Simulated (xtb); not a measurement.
# GFN0-xTB run of C2H10BNSe (SMILES C[NH2+][BH2-]C[SeH])

Aim: the vertical singlet–triplet gap of C2H10BNSe at GFN0-xTB, from 2 runs. 

Program for the calculation: xtb 6.7.1.

19 further runs of the same task are left out: 19 set aside as unsound or not needed.

## Step 1: The structure to begin with

The species is C2H10BNSe (15 atoms), meant as a singlet with charge 0. As SMILES, `C[NH2+][BH2-]C[SeH]`. Geometry: a GFN2-xTB relaxation, a rough one for these elements and not checked as a minimum. This is one conformer, not always the lowest.

Bond lengths: C1–N2 1.459 Å, N2–B3 1.627 Å, B3–C4 1.632 Å, C4–Se5 2.000 Å, C1–H6 1.092 Å, C1–H7 1.088 Å, C1–H8 1.088 Å, N2–H9 1.025 Å, N2–H10 1.015 Å, B3–H11 1.190 Å, B3–H12 1.191 Å, C4–H13 1.091 Å, C4–H14 1.091 Å, Se5–H15 1.458 Å. Some angles: C1–N2–B3 116.0°, N2–B3–C4 107.1°, B3–C4–Se5 114.9°, C1–N2–H9 110.1°, C1–N2–H10 110.5°, B3–N2–H9 103.5°, B3–N2–H10 107.8°, N2–C1–H6 111.9°, N2–C1–H7 109.1°, N2–C1–H8 109.2°.

## Step 2: Energy and gradient at GFN0-xTB

input.inp

```
$chrg 0
$spin 0
$end
```

mol.coord

```
$coord
     -0.466082051378     -2.032608316909      2.458854941579  c
      1.392558078498     -1.412683661725      0.518030622544  n
      0.263049876548     -0.656188499515     -2.239193176853  b
     -0.999003715783      2.144499000748     -1.967450560132  c
      1.073080979869      4.640600444244     -0.028667145311  se
      0.427153693210     -2.462445421216      4.268022041512  h
     -1.739530692241     -0.437188138932      2.702591817134  h
     -1.573348176841     -3.652292578325      1.844070341455  h
      2.399423054960      0.157055138218      1.038669067139  h
      2.616117949671     -2.869435736677      0.271137904361  h
     -1.293725402180     -2.181008509476     -2.792316013531  h
      2.039940454272     -0.644623375632     -3.621679015107  h
     -1.206174390826      3.040134697514     -3.812409072865  h
     -2.853221886527      2.210601620587     -1.066693705568  h
     -0.080237771252      4.155621131620      2.427050850902  h
$end
```

The run is started by

```
xtb mol.coord --grad --json --input input.inp --gfn 0 > mol.out
```

The log of the run (excerpt; [...] marks lines left out):

```text
* xtb version 6.7.1
[...]
          :  # basis functions                  46          :
[...]
          :  # electrons                        32          :
[...]
 Zeroth order Hamiltonian       ...        0 min,  0.001 sec ( 10.220%)
[...]
         ::                     SUMMARY                     ::
         :::::::::::::::::::::::::::::::::::::::::::::::::::::
         :: total energy             -17.326355796389 Eh    ::
         :: gradient norm              0.043764778839 Eh/a0 ::
         :: HOMO-LUMO gap              3.900553395535 eV    ::
         ::.................................................::
         :: H0 energy                -17.417854529754 Eh    ::
         :: repulsion energy           0.195122011708 Eh    ::
         :: electrostat energy        -0.061307870614 Eh    ::
         :: -> Gsolv                   0.000000000000 Eh    ::
         ::    -> Gsasa                0.000000000000 Eh    ::
         ::    -> Gshift               0.000000000000 Eh    ::
         :: dispersion energy         -0.004419266541 Eh    ::
         :: short-range corr.         -0.037896141189 Eh    ::
         :: add. restraining           0.000000000000 Eh    ::
         :: total charge              -0.000000000000 e     ::
         :::::::::::::::::::::::::::::::::::::::::::::::::::::
[...]
        16        2.0000           -0.3974957             -10.8164 (HOMO)
        17                         -0.2541530              -6.9159 (LUMO)
[...]
     #   Z          covCN         q      C6AA      α(0)
     1   6 c        3.682    -0.060    24.436     7.160
     2   7 n        3.441    -0.828    42.542     9.766
     3   5 b        3.574    -0.126    39.184    10.115
     4   6 c        3.698     0.004    23.113     6.956
     5  34 se       1.890    -0.327   238.611    26.989
     6   1 h        0.924     0.073     2.054     2.241
     7   1 h        0.925     0.092     1.855     2.130
     8   1 h        0.925     0.090     1.883     2.146
     9   1 h        0.859     0.322     0.651     1.264
    10   1 h        0.860     0.288     0.750     1.356
    11   1 h        0.931     0.110     1.699     2.038
    12   1 h        0.931     0.113     1.671     2.021
    13   1 h        0.925     0.064     2.148     2.292
    14   1 h        0.925     0.060     2.201     2.320
[...]
     #   Z sym  total        # sym  WBO       # sym  WBO       # sym  WBO
 ---------------------------------------------------------------------------
     1   6 c    3.943 --     6 h    0.985     8 h    0.984     7 h    0.983
                             2 n    0.981
     2   7 n    3.583 --     1 c    0.981    10 h    0.965     9 h    0.945
                             3 b    0.678
     3   5 b    3.309 --     4 c    0.865    12 h    0.864    11 h    0.863
                             2 n    0.678
     4   6 c    3.839 --     5 se   1.016    14 h    0.976    13 h    0.974
                             3 b    0.865
     5  34 se   2.105 --     4 c    1.016    15 h    0.976
     6   1 h    0.983 --     1 c    0.985
     7   1 h    0.979 --     1 c    0.983
     8   1 h    0.985 --     1 c    0.984
     9   1 h    0.989 --     2 n    0.945
[...]
          | TOTAL ENERGY              -17.326355796389 Eh   |
          | GRADIENT NORM               0.043764778839 Eh/α |
          | HOMO-LUMO GAP               3.900553395535 eV   |
           -------------------------------------------------
[...]
```

Standard error:

```text
normal termination of xtb
```

Run time: 0.091 s. Hardware: 1 thread of AMD EPYC, shared host.

## Step 3: The triplet

struc.tmol

```
$coord
     -0.466082051378     -2.032608316909      2.458854941579  c
      1.392558078498     -1.412683661725      0.518030622544  n
      0.263049876548     -0.656188499515     -2.239193176853  b
     -0.999003715783      2.144499000748     -1.967450560132  c
      1.073080979869      4.640600444244     -0.028667145311  se
      0.427153693210     -2.462445421216      4.268022041512  h
     -1.739530692241     -0.437188138932      2.702591817134  h
     -1.573348176841     -3.652292578325      1.844070341455  h
      2.399423054960      0.157055138218      1.038669067139  h
      2.616117949671     -2.869435736677      0.271137904361  h
     -1.293725402180     -2.181008509476     -2.792316013531  h
      2.039940454272     -0.644623375632     -3.621679015107  h
     -1.206174390826      3.040134697514     -3.812409072865  h
     -2.853221886527      2.210601620587     -1.066693705568  h
     -0.080237771252      4.155621131620      2.427050850902  h
$end
```

The run is started by

```
xtb struc.tmol -u 2 --grad --gfn 0 --parallel 1 | tee struc.out
```

The log of the run (excerpt; [...] marks lines left out):

```text
* xtb version 6.7.1
[...]
          :  # basis functions                  46          :
[...]
          :  # electrons                        32          :
[...]
 Zeroth order Hamiltonian       ...        0 min,  0.001 sec (  8.653%)
[...]
         ::                     SUMMARY                     ::
         :::::::::::::::::::::::::::::::::::::::::::::::::::::
         :: total energy             -17.183013096693 Eh    ::
         :: gradient norm              0.116430483883 Eh/a0 ::
         :: HOMO-LUMO gap              1.759552790295 eV    ::
         ::.................................................::
         :: H0 energy                -17.274511830058 Eh    ::
         :: repulsion energy           0.195122011708 Eh    ::
         :: electrostat energy        -0.061307870614 Eh    ::
         :: -> Gsolv                   0.000000000000 Eh    ::
         ::    -> Gsasa                0.000000000000 Eh    ::
         ::    -> Gshift               0.000000000000 Eh    ::
         :: dispersion energy         -0.004419266541 Eh    ::
         :: short-range corr.         -0.037896141189 Eh    ::
         :: add. restraining           0.000000000000 Eh    ::
         :: total charge              -0.000000000000 e     ::
         :::::::::::::::::::::::::::::::::::::::::::::::::::::
[...]
        17        1.0000           -0.2541530              -6.9159 (HOMO)
        18                         -0.1894906              -5.1563 (LUMO)
[...]
          | TOTAL ENERGY              -17.183013096693 Eh   |
          | GRADIENT NORM               0.116430483883 Eh/α |
          | HOMO-LUMO GAP               1.759552790295 eV   |
           -------------------------------------------------
[...]
```

Standard error:

```text
normal termination of xtb
```

It took 0.073 s on 1 thread of AMD EPYC, shared host.

## Step 4: Outcome

At GFN0-xTB:

```
                                        quantity          value
                           singlet: total energy   -17.32636 Eh
                          singlet: dipole moment         6.59 D
                            singlet: HOMO energy      -10.82 eV
                            singlet: LUMO energy       -6.92 eV
                          singlet: HOMO–LUMO gap        3.90 eV
                      singlet: dispersion energy  -11.60 kJ/mol
               singlet: largest force on an atom     1.510 eV/Å
         singlet: mean polarisability (D4 model)     80.8 bohr³
                           triplet: total energy   -17.18301 Eh
                          triplet: dipole moment         7.19 D
            triplet: HOMO energy (partly filled)       -6.92 eV
                            triplet: LUMO energy       -5.16 eV
                      triplet: dispersion energy  -11.60 kJ/mol
               triplet: largest force on an atom     4.622 eV/Å
         triplet: mean polarisability (D4 model)     80.8 bohr³
vertical energy of the triplet above the singlet       3.901 eV
```

In words: The method runs without spin polarisation, so open shells lack the exchange term that lowers high spin: such gaps come out too high and can have the wrong sign. The largest force (singlet) is 1.51 eV/Å: the shape isn't a stationary point for this species at this level. At this shape the triplet lies 3.90 eV (376 kJ/mol) above the singlet.
